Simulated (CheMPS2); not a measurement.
# HOI (SMILES OI), step by step, part 4 of 4

CheMPS2 1.8.12. The steps go on from the part before.

## Step 5: The doublet cation: the energy at DMRG/ANO-RCC-MB (ground state) (run 14)

Contents of prepare.py:

```python
import numpy as np
from pyscf import ao2mo, gto, lo, mcscf, scf
from pyscf.tools import fcidump

mol = gto.M(atom="mol.xyz", basis="ano-rcc-mb", charge=1, spin=1, verbose=4)
print("nao: %d" % (mol.nao))
mf = scf.ROHF(mol)
mf.conv_tol = 1e-10
mf.max_cycle = 200
mf.kernel()
if not mf.converged:
    mf = mf.newton().run(mf.mo_coeff, mf.mo_occ)
print("E(HF): %.10f" % (mf.e_tot))
mo = mf.mo_coeff.copy()
for a, b in ((19, 30), (31, 33)):
    if b - a > 1:
        mo[:, a:b] = lo.Boys(mol, mo[:, a:b]).kernel()
mf.mo_coeff = mo
cas = mcscf.CASCI(mf, 14, 23)
h1, ecore = cas.get_h1eff()
fcidump.from_integrals("FCIDUMP", h1, cas.get_h2eff(), 14, 23, nuc=ecore, ms=1)
```

Contents of chemps2.input:

```
FCIDUMP = FCIDUMP
GROUP = 0
MULTIPLICITY = 2
NELECTRONS = 23
IRREP = 0
EXCITATION = 0
SWEEP_STATES = 50, 100, 100
SWEEP_ENERGY_CONV = 1e-05, 1e-05, 1e-07
SWEEP_MAX_SWEEPS = 3, 4, 6
SWEEP_NOISE_PREFAC = 0.05, 0.005, 0.0
SWEEP_DVDSON_RTOL = 3e-05, 3e-05, 3e-06
NOCC = 0
NACT = 14
NVIR = 0
MOLCAS_FIEDLER = TRUE
PRINT_CORR = TRUE
TMP_FOLDER = .
```

Started as:

```bash
$ python prepare.py && chemps2 --file=chemps2.input
```

The program printed:

```text
$ python prepare.py

[INPUT] verbose = 4
[INPUT] num. atoms = 3
[INPUT] num. electrons = 61
[INPUT] charge = 1
[INPUT] spin (= nelec alpha-beta = 2S) = 1
[INPUT] symmetry False subgroup None
[INPUT] Mole.unit = angstrom
[INPUT] Symbol           X                Y                Z      unit          X                Y                Z       unit  Magmom
[INPUT]  1 O     -0.376230000000  -0.467640000000  -0.253400000000 AA   -0.710971659845  -0.883711524892  -0.478856599965 Bohr   0.0
[INPUT]  2 I      1.247110000000   0.130190000000   0.697040000000 AA    2.356696347206   0.246023444157   1.317214697867 Bohr   0.0
[INPUT]  3 H     -0.870890000000   0.337450000000  -0.443630000000 AA   -1.645743584622   0.637688080734  -0.838339200641 Bohr   0.0

nuclear repulsion = 129.681216651504
number of shells = 6
number of NR pGTOs = 193
number of NR cGTOs = 33
basis = ano-rcc-mb
ecp = {}
CPU time:         0.62
nao: 33

******** <class 'pyscf.scf.rohf.ROHF'> ********
method = ROHF
initial guess = minao
damping factor = 0
level_shift factor = 0
DIIS = <class 'pyscf.scf.diis.CDIIS'>
diis_start_cycle = 1
diis_space = 8
diis_damp = 0
SCF conv_tol = 1e-10
SCF conv_tol_grad = None
SCF max_cycles = 200
direct_scf = True
direct_scf_tol = 1e-13
chkfile to save SCF result = tmpqqq65vo6
max_memory 1800 MB (current use 118 MB)
num. doubly occ = 30  num. singly occ = 1
Set gradient conv threshold to 1e-05
init E= -6748.56232155911
  HOMO = -0.275333457212256  LUMO = -0.0293899849660377  gap/eV = 6.69246
cycle= 1 E= -6748.12596431307  delta_E= 0.436  |g|= 0.181  |ddm|= 1.84
  HOMO = -0.54881454515012  LUMO = -0.183356184438402  gap/eV = 9.94463
cycle= 2 E= -6748.14026272753  delta_E= -0.0143  |g|= 0.0631  |ddm|= 0.252
  HOMO = -0.549625871638769  LUMO = -0.201344339490287  gap/eV = 9.47722
cycle= 3 E= -6748.14392416528  delta_E= -0.00366  |g|= 0.0427  |ddm|= 0.135
  HOMO = -0.548699770281918  LUMO = -0.192152644997209  gap/eV = 9.70214
cycle= 4 E= -6748.14552371988  delta_E= -0.0016  |g|= 0.0192  |ddm|= 0.0711
  HOMO = -0.548508884504921  LUMO = -0.187926251255365  gap/eV = 9.81195
cycle= 5 E= -6748.14638348826  delta_E= -0.00086  |g|= 0.00669  |ddm|= 0.0827
  HOMO = -0.549156615478505  LUMO = -0.185438283674646  gap/eV = 9.89728
cycle= 6 E= -6748.14648147838  delta_E= -9.8e-05  |g|= 0.00193  |ddm|= 0.0391
  HOMO = -0.548752613309298  LUMO = -0.185987963698624  gap/eV = 9.87133
cycle= 7 E= -6748.14648366036  delta_E= -2.18e-06  |g|= 0.000677  |ddm|= 0.00621
  HOMO = -0.548808590225521  LUMO = -0.185595841964268  gap/eV = 9.88352
cycle= 8 E= -6748.14648427327  delta_E= -6.13e-07  |g|= 0.000344  |ddm|= 0.00485
  HOMO = -0.548816048717731  LUMO = -0.185777288550646  gap/eV = 9.87879
cycle= 9 E= -6748.14648446983  delta_E= -1.97e-07  |g|= 7.52e-05  |ddm|= 0.00195
  HOMO = -0.54881031638367  LUMO = -0.185742179343942  gap/eV = 9.87959
cycle= 10 E= -6748.14648447937  delta_E= -9.54e-09  |g|= 1.02e-05  |ddm|= 0.000406
  HOMO = -0.548811835399665  LUMO = -0.185746648352284  gap/eV = 9.87951
cycle= 11 E= -6748.14648447956  delta_E= -1.89e-10  |g|= 1.51e-06  |ddm|= 5.78e-05
  HOMO = -0.548811625157757  LUMO = -0.185746196950418  gap/eV = 9.87951
cycle= 12 E= -6748.14648447956  delta_E= -5.46e-12  |g|= 4.12e-07  |ddm|= 5.69e-06
  HOMO = -0.548811595974221  LUMO = -0.185746054953198  gap/eV = 9.87952
Extra cycle  E= -6748.14648447955  delta_E= 1.09e-11  |g|= 1.4e-07  |ddm|= 8.72e-07
converged SCF energy = -6748.14648447955
E(HF): -6748.1464844796

******** <class 'pyscf.lo.boys.Boys'> ********
conv_tol = 1e-06
conv_tol_grad = None
max_cycle = 100
max_stepsize = 0.05
max_iters = 20
kf_interval = 5
kf_trust_region = 5
ah_start_tol = 1000000000.0
ah_start_cycle = 1
ah_level_shift = 0
ah_conv_tol = 1e-12
ah_lindep = 1e-14
ah_max_cycle = 40
ah_trust_region = 3
init_guess = atomic
algorithm = ciah
Set conv_tol_grad to 0.000316228
Init f(x)= 30.961142914713  |g|= 14.5676
macro= 1  f(x)= 27.922068332562  delta_f= -3.03907  |g|= 8.15396  4 KF 20 Hx
macro= 2  f(x)= 26.896333511029  delta_f= -1.02573  |g|= 6.31736  3 KF 20 Hx
macro= 3  f(x)= 26.274774456644  delta_f= -0.621559  |g|= 1.93414  4 KF 20 Hx
macro= 4  f(x)= 24.840645213703  delta_f= -1.43413  |g|= 2.39569  4 KF 20 Hx
macro= 5  f(x)= 24.564189022057  delta_f= -0.276456  |g|= 0.328577  4 KF 22 Hx
macro= 6  f(x)= 24.560433718148  delta_f= -0.0037553  |g|= 0.0657401  4 KF 25 Hx
macro= 7  f(x)= 24.560143528304  delta_f= -0.00029019  |g|= 0.00471467  5 KF 24 Hx
macro= 8  f(x)= 24.560115545066  delta_f= -2.79832e-05  |g|= 0.0014834  4 KF 18 Hx
macro= 9  f(x)= 24.56011049276  delta_f= -5.05231e-06  |g|= 0.00016726  2 KF 4 Hx
macro= 10  f(x)= 24.560110058807  delta_f= -4.33953e-07  |g|= 0.00016726  1 KF 6 Hx
macro X = 10  f(x)= 24.560110058807  |g|= 0.00016726  20 intor 35 KF 179 Hx

******** <class 'pyscf.lo.boys.Boys'> ********
conv_tol = 1e-06
conv_tol_grad = None
max_cycle = 100
max_stepsize = 0.05
max_iters = 20
kf_interval = 5
kf_trust_region = 5
ah_start_tol = 1000000000.0
ah_start_cycle = 1
ah_level_shift = 0
ah_conv_tol = 1e-12
ah_lindep = 1e-14
ah_max_cycle = 40
ah_trust_region = 3
init_guess = atomic
algorithm = ciah
Set conv_tol_grad to 0.000316228
Init f(x)= 10.297969092166  |g|= 0.839916
macro= 1  f(x)= 10.286083480191  delta_f= -0.0118856  |g|= 0.839916  1 KF 1 Hx
macro= 2  f(x)= 10.286083336379  delta_f= -1.43812e-07  |g|= 0.00292627  1 KF 1 Hx
macro= 3  f(x)= 10.286083336379  delta_f= -1.42109e-14  |g|= 1.22513e-10  1 KF 1 Hx
macro X = 3  f(x)= 10.286083336379  |g|= 1.22513e-10  6 intor 3 KF 3 Hx

$ chemps2 --file=chemps2.input

Running chemps2 version 1.8.12 () with the following options:

[... 59 lines left out ...]
***     Minimum energy           = -6748.21972381198
***     Maximum discarded weight = 0
[... 28 lines left out ...]
***     Minimum energy           = -6748.22066898249
***     Maximum discarded weight = 1.13736647071996e-07
[... 6 lines left out ...]
***     Minimum energy           = -6748.22084078716
***     Maximum discarded weight = 2.94971972868056e-07
[... 5 lines left out ...]
***     Minimum energy           = -6748.22084143379
***     Maximum discarded weight = 2.9410072796583e-07
[... 6 lines left out ...]
***     Minimum energy           = -6748.22084154912
***     Maximum discarded weight = 2.93366032124863e-07
[... 5 lines left out ...]
***     Minimum energy           = -6748.22084155079
***     Maximum discarded weight = 2.92859140344467e-07
[... 7 lines left out ...]
***     Maximum discarded weight during the last sweep     = 2.92859140344467e-07
[... 5 lines left out ...]
***     Minimum energy           = -6748.22084221374
***     Maximum discarded weight = 0
[... 5 lines left out ...]
***     Minimum energy           = -6748.22084222981
***     Maximum discarded weight = 7.73133599980385e-11
[... 7 lines left out ...]
***     Maximum discarded weight during the last sweep     = 7.73133599980385e-11
[... 5 lines left out ...]
***     Minimum energy           = -6748.22084223054
***     Maximum discarded weight = 8.08925346984333e-11
[... 5 lines left out ...]
***     Minimum energy           = -6748.22084223059
***     Maximum discarded weight = 8.5490862728035e-11
[... 6 lines left out ...]
***     Minimum energy encountered during the last sweep   = -6748.22084223059
***     Maximum discarded weight during the last sweep     = 8.5490862728035e-11
******************************************************************
********************************************
***  2-RDM and Correlations calculation  ***
********************************************
   N(N-1)                     = 506
   Double trace of DMRG 2-RDM = 506
   Econst + 0.5 * trace(2DM-A * Ham) = -6748.22084223021
   NOON of irrep A = [ 1.99999785650693 , 1.99999531157939 , 1.99999342934096 , 1.99998116111703 , 1.99996290631815 , 1.99810169912366 , 1.9973611555739 , 1.99147629538597 , 1.9766853461269 , 1.96327637819212 , 1.93024174732983 , 1.0353324740179 , 0.0828358474652043 , 0.0247583919220428 ].
   Single-orbital entropies (Hamiltonian index order is used!) = [ 0.00673010388516784 , 0.000908361118602771 , 0.000851930053478337 , 0.000852059702374481 , 0.000904677083511479 , 0.0947511219873926 , 0.232345737359411 , 0.200235162724079 , 0.200258512745876 , 0.0450877402897551 , 0.0558929149248956 , 0.902198219558928 , 0.307658820083834 , 0.0989114550794403 ].
   Idistance(0) = 1.21424576912778
   Idistance(1) = 2.68593398998694
   Idistance(2) = 8.05063565586187
***************************************************
***  Timing information 2-RDM and Correlations  ***
***************************************************
***     Elapsed wall time        = 0.476315 seconds
***************************************************
--------------------------------------------------------
Spin correlation function = 4 * ( < S_i^z S_j^z > - < S_i^z > * < S_j^z > )
Hamiltonian index order is used!

   Columns 1 to 8

    0.000747   -0.000001   -0.000000   -0.000000   -0.000001   -0.000014   -0.000185   -0.000039
   -0.000001    0.000079   -0.000000   -0.000000    0.000000   -0.000000    0.000001   -0.000001
   -0.000000   -0.000000    0.000072   -0.000003   -0.000000   -0.000001   -0.000003   -0.000001
[... 10 lines of this table left out ...]
    0.000002   -0.000001   -0.000001   -0.000001   -0.000001   -0.004766    0.000902    0.000100

   Columns 9 to 14

   -0.000040   -0.000037   -0.000046   -0.000014   -0.000446    0.000002
    0.000001   -0.000010   -0.000010   -0.000022   -0.000004   -0.000001
   -0.000001   -0.000025   -0.000028   -0.000000   -0.000007   -0.000001
[... 10 lines of this table left out ...]
    0.000100   -0.000101   -0.000346   -0.000188   -0.002042    0.007245

--------------------------------------------------------
Spin-flip correlation function = < S_i^+ S_j^- > + < S_i^- S_j^+ >
Hamiltonian index order is used!

   Columns 1 to 8

    0.000747   -0.000001   -0.000000   -0.000000   -0.000001   -0.000014   -0.000185   -0.000039
   -0.000001    0.000079   -0.000000   -0.000000    0.000000   -0.000000    0.000001   -0.000001
   -0.000000   -0.000000    0.000072   -0.000003   -0.000000   -0.000001   -0.000003   -0.000001
[... 10 lines of this table left out ...]
    0.000002   -0.000001   -0.000001   -0.000001   -0.000001   -0.004766    0.000902    0.000100

   Columns 9 to 14

   -0.000040   -0.000037   -0.000046   -0.000014   -0.000446    0.000002
    0.000001   -0.000010   -0.000010   -0.000022   -0.000004   -0.000001
   -0.000001   -0.000025   -0.000028   -0.000000   -0.000007   -0.000001
[... 10 lines of this table left out ...]
    0.000100   -0.000101   -0.000346   -0.000188   -0.002042    0.007245

--------------------------------------------------------
Density correlation function = < n_i n_j > - < n_i > * < n_j >
Hamiltonian index order is used!

   Columns 1 to 8

    0.000774    0.000001   -0.000000   -0.000000    0.000001    0.000042    0.000141    0.000194
    0.000001    0.000086   -0.000000    0.000000    0.000002    0.000001    0.000004    0.000002
   -0.000000   -0.000000    0.000086    0.000004    0.000000    0.000003   -0.000001    0.000007
[... 10 lines of this table left out ...]
   -0.000058   -0.000003   -0.000009   -0.000009   -0.000003   -0.037162   -0.004572   -0.003115

   Columns 9 to 14

    0.000194    0.000032    0.000039   -0.000387   -0.000973   -0.000058
    0.000007    0.000010    0.000010   -0.000039   -0.000081   -0.000003
    0.000007    0.000025    0.000028   -0.000015   -0.000134   -0.000009
[... 10 lines of this table left out ...]
   -0.003115   -0.000579   -0.000601    0.002104    0.004778    0.042344

--------------------------------------------------------
Singlet diradical correlation function = < d_i,up d_j,down > + < d_i,down d_j,up > - < d_i,up > * < d_j,down > - < d_i,down > * < d_j,up >
Hamiltonian index order is used!

   Columns 1 to 8

   -0.000000    0.000001   -0.000000   -0.000000    0.000001    0.000026    0.000174    0.000117
    0.000001   -0.000000   -0.000000    0.000000    0.000001    0.000001    0.000002    0.000001
   -0.000000   -0.000000   -0.000000    0.000003    0.000000    0.000002    0.000002    0.000004
[... 10 lines of this table left out ...]
    0.000023    0.000002    0.000004    0.000004    0.000002    0.005272    0.001261    0.000738

   Columns 9 to 14

    0.000117    0.000035    0.000043   -0.000187    0.000442    0.000023
    0.000003    0.000010    0.000010   -0.000010    0.000029    0.000002
    0.000004    0.000025    0.000028   -0.000007    0.000008    0.000004
[... 10 lines of this table left out ...]
    0.000738    0.000235    0.000409   -0.001061    0.003015   -0.000026

--------------------------------------------------------
Two-orbital mutual information = 0.5 * ( s1(i) + s1(j) - s2(i,j) ) * ( 1 - delta(i,j) )
Hamiltonian index order is used!

   Columns 1 to 8

    0           0.000016    0.000007    0.000007    0.000015    0.000165    0.000998    0.000250
    0.000016    0           0.000002    0.000000    0.000005    0.000003    0.000035    0.000049
    0.000007    0.000002    0           0.000054    0.000000    0.000011    0.000026    0.000014
[... 10 lines of this table left out ...]
    0.000045    0.000004    0.000007    0.000007    0.000004    0.060848    0.004792    0.002471

   Columns 9 to 14

    0.000205    0.000757    0.000930    0.000341    0.001385    0.000045
    0.000078    0.000092    0.000071    0.000082    0.000099    0.000004
    0.000007    0.000131    0.000154    0.000007    0.000136    0.000007
[... 10 lines of this table left out ...]
    0.002626    0.000538    0.000862    0.001564    0.005549    0

--------------------------------------------------------
```

Run time: 15 s. Hardware: 1 thread of Arm Neoverse V1, shared host; peak memory 0.12 GiB.

## Step 6: All runs side by side

```tsv
run	bond dimension	bond dims	partner	energy (Eh)	wall time
2	10	(5, 10)	base	-6748.566576	6.1 s
3	20	(10, 20)	base	-6748.566788	6.2 s
4	35	(17, 35)	base	-6748.566790	6.1 s
5	50	(25, 50)	base	-6748.566790	6.5 s
6	75	(37, 75)	base	-6748.566790	7.5 s
7	100	(50, 100)	base	-6748.566790	7.5 s
9	10	(5, 10)	cation	-6748.219009	9 s
10	20	(10, 20)	cation	-6748.220727	11 s
11	35	(17, 35)	cation	-6748.220833	11 s
12	50	(25, 50)	cation	-6748.220842	13 s
13	75	(37, 75)	cation	-6748.220842	14 s
14	100	(50, 100)	cation	-6748.220842	15 s
```

Convergence of the total energy of singlet HOI with the bond dimension, against the last point:

```tsv
bond dimension	from the last (mEh)	wall time
10	+0.214	6.1 s
20	+0.002	6.2 s
35	+0.000	6.1 s
50	+0.000	6.5 s
75	+0.000	7.5 s
100	+0.000	7.5 s
```

Convergence of the vertical ionisation energy (to the doublet cation) of singlet HOI with the bond dimension, against the last point:

```tsv
bond dimension	from the last (eV)	wall time
10	+0.0441	15 s
20	+0.0031	17 s
35	+0.0003	17 s
50	+0.0000	19 s
75	+0.0000	21 s
100	+0.0000	23 s
```

## Step 7: Outcome

The summary covers parts 1 to 4.

```
                                                                      quantity           value
                                          doublet cation, run 14: total energy  -6748.22084 Eh
 vertical ionisation energy (to the doublet cation) (run 2, bond dimension 10)        9.458 eV
 vertical ionisation energy (to the doublet cation) (run 3, bond dimension 20)        9.417 eV
 vertical ionisation energy (to the doublet cation) (run 4, bond dimension 35)        9.414 eV
 vertical ionisation energy (to the doublet cation) (run 5, bond dimension 50)        9.414 eV
 vertical ionisation energy (to the doublet cation) (run 6, bond dimension 75)        9.414 eV
vertical ionisation energy (to the doublet cation) (run 7, bond dimension 100)        9.414 eV
```

**Reading.** For the total energy of singlet HOI to stay within 0.1 mEh of the last point, 20 is the first point of the series from which all later ones do (6.2 s against 7.5 s). For the vertical ionisation energy (to the doublet cation) of singlet HOI to stay within 0.02 eV of the last point, 20 is the first point of the series from which all later ones do (17 s against 23 s). For the vertical ionisation energy (to the doublet cation) of singlet HOI to stay within 0.005 eV of the last point, 20 is the first point of the series from which all later ones do (17 s against 23 s). In runs 2, 3, 4, 5, 6, 7, 9, 10 and more the basis is minimal, so the values are rough. In runs 2, 3, 4, 5, 6, 7, 9, 10 and more relativity is left out where basis or elements ask for it. All runs together took 1.9 min, the longest 15 s.
